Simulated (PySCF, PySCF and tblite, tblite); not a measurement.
# C₅H₁₁NOSi₂: a path driven as rotation about a bond, and NMR exchange, part 2 of 2

PySCF and tblite. Atoms count from 0. The steps go on from the part before.

## 8. Shieldings, saddle of leg 1: BP86/pcSseg-1 in acetone

Job settings and geometry (Å):

```
{"job": {"kind": "nmr", "xc": "BP86", "basis": "pcSseg-1", "solvent": "acetone", "pop": false}, "charge": 0, "multiplicity": 1}
C      1.405241    -1.029233     1.784834
C      2.183873    -1.261797     0.738482
Si     2.023982    -0.414910    -0.935828
C      0.600462     0.813681    -0.865858
C     -0.689364     0.527120    -0.727976
Si    -1.544147    -1.155440    -0.594210
N     -1.620379     1.611812    -0.550182
C     -1.902872     2.069516     0.679431
O     -1.420653     1.647784     1.702157
H      0.599359    -0.313117     1.751563
H      1.538483    -1.538709     2.727946
H      2.982313    -1.988788     0.841246
H      1.807035    -1.408202    -1.998334
H      3.252010     0.337449    -1.238760
H      0.876938     1.864432    -0.872012
H     -0.584803    -2.242177    -0.762257
H     -2.546471    -1.176549    -1.671948
H     -2.233790    -1.226694     0.691145
H     -2.087016     1.987712    -1.360244
H     -2.640203     2.896111     0.660804
```

What it wrote:

```text
coarse grid: 17648 points
cycle   1  E = -905.7933791650  dE =  9.239e-01  |g| = 9.868e-01  |ddm| = 4.160e+00
cycle   2  E = -904.7643136781  dE =  1.029e+00  |g| = 2.331e+00  |ddm| = 3.228e+00
cycle   3  E = -905.9487551348  dE = -1.184e+00  |g| = 4.537e-01  |ddm| = 2.774e+00
cycle   4  E = -905.9902776753  dE = -4.152e-02  |g| = 1.560e-01  |ddm| = 4.739e-01
cycle   5  E = -905.9949011185  dE = -4.623e-03  |g| = 7.214e-02  |ddm| = 1.697e-01
cycle   6  E = -905.9959489457  dE = -1.048e-03  |g| = 2.159e-02  |ddm| = 6.103e-02
cycle   7  E = -905.9960433899  dE = -9.444e-05  |g| = 1.077e-02  |ddm| = 2.474e-02
cycle   8  E = -905.9960742686  dE = -3.088e-05  |g| = 1.712e-03  |ddm| = 9.654e-03
cycle   9  E = -905.9960748758  dE = -6.072e-07  |g| = 6.698e-04  |ddm| = 2.175e-03
final grid: 161184 points
cycle  10  E = -906.0804107751  dE = -4.314e-05  |g| = 9.789e-03  |ddm| = 3.891e-02
cycle  11  E = -906.0803053514  dE =  1.054e-04  |g| = 2.501e-02  |ddm| = 2.510e-02
cycle  12  E = -906.0804272632  dE = -1.219e-04  |g| = 2.815e-03  |ddm| = 1.960e-02
cycle  13  E = -906.0804290517  dE = -1.789e-06  |g| = 7.713e-04  |ddm| = 2.747e-03
cycle  14  E = -906.0804291355  dE = -8.375e-08  |g| = 4.092e-04  |ddm| = 8.732e-04
cycle  15  E = -906.0804291798  dE = -4.430e-08  |g| = 4.740e-05  |ddm| = 3.740e-04
cycle  16  E = -906.0804291803  dE = -4.734e-10  |g| = 1.590e-05  |ddm| = 5.534e-05
converged SCF energy = -906.0804291803

GIAO shielding tensors (ppm)
atom      isotropic    diamagn.    paramagn.     s11        s22        s33       span
  0 C       36.978     258.401    -221.423    -82.436     26.870    166.500    248.936
  1 C       45.289     261.429    -216.140    -64.413     28.196    172.083    236.496
  2 Si     394.194     883.835    -489.641    358.746    394.915    428.920     70.174
  3 C       31.394     259.804    -228.410    -77.627     20.710    151.100    228.727
  4 C       19.243     262.213    -242.970   -100.491     37.910    120.310    220.801
  5 Si     421.120     883.885    -462.765    402.364    409.581    451.416     49.052
  6 N       87.085     332.790    -245.705    -26.852    118.241    169.866    196.718
  7 C       23.358     243.862    -220.504    -61.202     42.596     88.679    149.881
  8 O      -45.209     407.914    -453.123   -332.487   -143.362    340.223    672.710
  9 H       25.019      36.256     -11.236     22.252     24.505     28.301      6.049
 10 H       24.923      29.430      -4.507     22.539     24.732     27.497      4.957
 11 H       25.100      28.739      -3.639     23.608     25.096     26.596      2.989
 12 H       26.827      30.602      -3.775     23.777     25.555     31.148      7.371
 13 H       26.936      29.563      -2.628     23.801     25.099     31.906      8.104
 14 H       24.547      33.439      -8.892     21.534     24.391     27.717      6.183
 15 H       27.389      31.797      -4.408     23.239     27.778     31.150      7.911
 16 H       27.564      30.180      -2.616     24.377     25.732     32.583      8.206
 17 H       27.590      31.271      -3.681     24.886     26.537     31.347      6.461
 18 H       24.784      32.035      -7.251     22.367     24.161     27.822      5.455
 19 H       23.357      24.591      -1.234     19.815     22.784     27.474      7.658
```

It took 43 s on 1 thread of Arm Neoverse V2, shared host; peak memory 1 GiB.

Key values: HOMO -6.14 eV, LUMO -2.05 eV; dipole 3.91 D.

## 9. Shieldings, end: BP86/pcSseg-1 in acetone

Job settings and geometry (Å):

```
{"job": {"kind": "nmr", "xc": "BP86", "basis": "pcSseg-1", "solvent": "acetone", "pop": false}, "charge": 0, "multiplicity": 1}
C      1.199388    -1.530835     1.894884
C      2.115698    -1.444362     0.944348
Si     2.050506    -0.269962    -0.532822
C      0.553524     0.854829    -0.432334
C     -0.734338     0.504364    -0.516426
Si    -1.416377    -1.245020    -0.780657
N     -1.775165     1.454670    -0.409361
C     -1.697871     2.789027    -0.193861
O     -0.708584     3.458756    -0.042983
H      0.316869    -0.909852     1.884087
H      1.280179    -2.214717     2.727166
H      2.984055    -2.089973     1.011345
H      2.045246    -1.075518    -1.766264
H      3.258594     0.566044    -0.516827
H      0.774513     1.902916    -0.277944
H     -2.264152    -1.199304    -1.981259
H     -2.287223    -1.551268     0.363514
H     -0.355123    -2.230355    -0.916360
H     -2.705160     1.075236    -0.509439
H     -2.713751     3.235699    -0.165720
```

What it wrote:

```text
coarse grid: 17648 points
cycle   1  E = -905.7966178841  dE =  9.382e-01  |g| = 9.880e-01  |ddm| = 4.173e+00
cycle   2  E = -904.7878864274  dE =  1.009e+00  |g| = 2.321e+00  |ddm| = 3.090e+00
cycle   3  E = -905.9597283501  dE = -1.172e+00  |g| = 4.346e-01  |ddm| = 2.619e+00
cycle   4  E = -905.9981888963  dE = -3.846e-02  |g| = 1.435e-01  |ddm| = 4.465e-01
cycle   5  E = -906.0025105909  dE = -4.322e-03  |g| = 5.557e-02  |ddm| = 1.583e-01
cycle   6  E = -906.0032174599  dE = -7.069e-04  |g| = 1.696e-02  |ddm| = 5.744e-02
cycle   7  E = -906.0032799030  dE = -6.244e-05  |g| = 8.061e-03  |ddm| = 2.076e-02
cycle   8  E = -906.0032960096  dE = -1.611e-05  |g| = 1.698e-03  |ddm| = 7.305e-03
cycle   9  E = -906.0032966578  dE = -6.482e-07  |g| = 5.407e-04  |ddm| = 1.984e-03
final grid: 161184 points
cycle  10  E = -906.0870625918  dE = -5.043e-05  |g| = 8.144e-03  |ddm| = 4.022e-02
cycle  11  E = -906.0869910139  dE =  7.158e-05  |g| = 2.043e-02  |ddm| = 1.966e-02
cycle  12  E = -906.0870746031  dE = -8.359e-05  |g| = 2.373e-03  |ddm| = 1.539e-02
cycle  13  E = -906.0870757537  dE = -1.151e-06  |g| = 5.381e-04  |ddm| = 2.256e-03
cycle  14  E = -906.0870757938  dE = -4.010e-08  |g| = 1.979e-04  |ddm| = 6.032e-04
cycle  15  E = -906.0870758034  dE = -9.606e-09  |g| = 6.166e-05  |ddm| = 2.138e-04
cycle  16  E = -906.0870758043  dE = -8.497e-10  |g| = 2.444e-05  |ddm| = 6.761e-05
converged SCF energy = -906.0870758043

GIAO shielding tensors (ppm)
atom      isotropic    diamagn.    paramagn.     s11        s22        s33       span
  0 C       39.948     257.964    -218.016    -79.322     33.022    166.144    245.466
  1 C       42.231     261.619    -219.388    -68.591     23.871    171.414    240.004
  2 Si     394.591     884.222    -489.630    357.038    394.918    431.818     74.780
  3 C       63.856     263.474    -199.619    -33.520     55.994    169.093    202.613
  4 C       30.052     259.226    -229.174    -77.437     40.030    127.562    204.998
  5 Si     415.266     884.265    -468.999    384.678    411.127    449.992     65.313
  6 N       78.490     331.872    -253.381    -74.894    151.852    158.512    233.406
  7 C       21.051     241.259    -220.209    -67.072     50.159     80.065    147.137
  8 O      -84.720     406.611    -491.331   -406.327   -172.482    324.649    730.976
  9 H       25.466      36.478     -11.012     22.257     25.334     28.806      6.549
 10 H       24.991      29.066      -4.075     22.579     24.843     27.552      4.973
 11 H       25.085      28.711      -3.626     23.560     25.019     26.676      3.117
 12 H       26.864      30.895      -4.031     23.803     25.592     31.196      7.393
 13 H       27.050      30.141      -3.091     23.788     25.391     31.971      8.184
 14 H       23.612      35.168     -11.556     18.286     24.098     28.452     10.167
 15 H       27.470      30.268      -2.798     24.372     25.560     32.478      8.105
 16 H       27.479      31.346      -3.867     25.112     25.394     31.931      6.819
 17 H       27.425      31.843      -4.418     23.353     28.094     30.829      7.477
 18 H       24.713      33.340      -8.626     21.046     24.806     28.288      7.242
 19 H       23.030      23.105      -0.075     17.945     23.815     27.331      9.386
```

Wall time 42 s (1 thread of Arm Neoverse V2, shared host); peak memory 0.94 GiB.

This run: HOMO -6.03 eV, LUMO -2.02 eV; dipole 4.92 D.

## 10. Kinetics and line shapes

Job settings and geometry (Å):

```
{"job": {"smiles": "C=C[SiH2]/C=C(\\[SiH3])NC=O", "charge": 0, "mult": 1, "motion": "rotation", "what": "enamine", "atoms": [4, 6], "drives": [{"terms": [["t", [3, 4, 6, 7], 0.25], ["t", [3, 4, 6, 18], 0.25], ["t", [5, 4, 6, 7], 0.25], ["t", [5, 4, 6, 18], 0.25]], "by": 180, "n": 12}], "flip": [4, 6], "study": "path", "level": {"kind": "nmr", "xc": "BP86", "basis": "pcSseg-1", "solvent": "acetone"}, "fields": [250, 270, 300], "first": 0, "seed": 516, "kind": "path"}, "charge": 0, "multiplicity": 1}
C      1.750826    -1.188826     1.742014
C      2.390315    -1.365386     0.597304
Si     1.947194    -0.534701    -1.036089
C      0.673245     0.820911    -0.790247
C     -0.613709     0.708716    -0.452020
Si    -1.603224    -0.890036    -0.128842
N     -1.354320     1.893536    -0.319540
C     -2.647280     1.890159     0.013926
O     -3.290942     0.884317     0.228843
H      0.898599    -0.531509     1.814154
H      2.036365    -1.691155     2.654670
H      3.237436    -2.041885     0.581744
H      1.517669    -1.534187    -2.020378
H      3.162003     0.130093    -1.546226
H      1.054043     1.831587    -0.940400
H     -0.589296    -1.943708    -0.338365
H     -2.610755    -1.096240    -1.163267
H     -1.993364    -0.996063     1.273111
H     -0.874591     2.770226    -0.487417
H     -3.095362     2.894829     0.081694
```

What it wrote:

```text
stationary points (kcal/mol above the start)
  n  kind          group   xTB      DFT    lowest mode
  0  minimum      C1       0.00     0.00      43.3
  1  saddle       C1       9.72     7.07     -66.6
  2  minimum      C1       7.27     3.61      27.1

GFN2-xTB energies: T/K, barrier G, reaction G (kcal/mol), k forward, k back (1/s)
 150.00     8.35     6.29        2.1   3.04e+09
 200.00     8.30     6.14   3.52e+03   1.81e+10
 250.00     8.25     5.99   3.18e+05   5.47e+10
 298.15     8.21     5.84   5.99e+06   1.14e+11
 350.00     8.16     5.68   5.83e+07   2.05e+11
 400.00     8.13     5.52   3.03e+08   3.15e+11
 500.00     8.07     5.22   3.09e+09   5.89e+11

BP86/pcSseg-1 + D3(BJ), IEF-PCM acetone energies: T/K, barrier G, reaction G (kcal/mol), k forward, k back (1/s)
 150.00     5.71     2.63   1.51e+04   1.03e+08
 200.00     5.66     2.48   2.75e+06   1.43e+09
 250.00     5.61     2.33   6.56e+07   7.17e+09
 298.15     5.56     2.18   5.22e+08   2.08e+10
 350.00     5.52     2.02   2.62e+09    4.8e+10
 400.00     5.48     1.87   8.46e+09   8.85e+10
 500.00     5.42     1.56   4.44e+10   2.13e+11
```

Barriers by level (kcal/mol; entropies in cal/(mol K)). Zero-point and thermal terms come from xTB in every row. ΔG‡ leaves symmetry out; the rate counts one path; effective ΔG‡, where given, is the barrier that would give that rate by Eyring's equation alone:

```csv
level,ΔE‡,with zero-point,ΔH‡,ΔS‡,ΔG‡ (298 K),ΔE of reaction,k at 298 K (1/s),effective ΔG‡
GFN2-xTB,9.72,8.44,8.52,1.1,8.21,7.27,6e+06,8.21
"BP86/pcSseg-1 + D3(BJ), IEF-PCM acetone",7.07,5.79,5.87,1.1,5.56,3.61,5.2e+08,5.56
```

Sites that the driver pairs across this motion, and where their lines would merge (no couplings; faster rotations or exchange between molecules can average them sooner):

```csv
nucleus,sites: shielding (ppm),proton frequency (MHz),spread (Hz),coalescence (K),lines at 298 K
¹⁷O,O8: -50.0; O8 (end): -84.7,300,1411,not given,–
¹H,H14: 25.66; H14 (end): 23.61,300,615,not given,–
²⁹Si,Si5: 425.4; Si5 (end): 415.3,300,607,not given,–
¹⁵N,N6: 65.4; N6 (end): 78.5,300,398,not given,–
¹³C,C3: 68.7; C3 (end): 63.9,300,366,not given,–
¹H,H18: 23.99; H18 (end): 24.71,300,218,not given,–
¹H,H19: 23.58; H19 (end): 23.03,300,165,not given,–
¹H,"H15, H16, H17: 27.03; H15, H16, H17 (end): 27.46",300,129,not given,–
```

A dash: the driver gave no coalescence for this row (it judged the minor form too scarce).

Rows that set an atom against itself at the end compare its shielding in the two forms.

Lines of quadrupolar nuclei are broad, so their coalescence could hardly be seen.

## 11. Summary of results

The summary covers parts 1 to 2.

| quantity | value |
| --- | --- |
| barrier (BP86/pcSseg-1 + D3(BJ), IEF-PCM acetone) | ΔE‡ 7.1, ΔG‡(298 K) 5.6 kcal/mol |
| barrier (GFN2-xTB) | ΔE‡ 9.7 kcal/mol |
| rate at 298 K | 5.2e+08 s⁻¹ |
| end of the path | 3.6 kcal/mol from the start |

**Reading.** The barrier is 7.1 kcal/mol at the DFT level (xTB: 9.7); with thermal terms and the count of paths the DFT value gives a rate of 5.2e+08 s⁻¹ at 298 K. An error of 1.4 kcal/mol changes that rate tenfold. It was not proven that each saddle links the two ends.
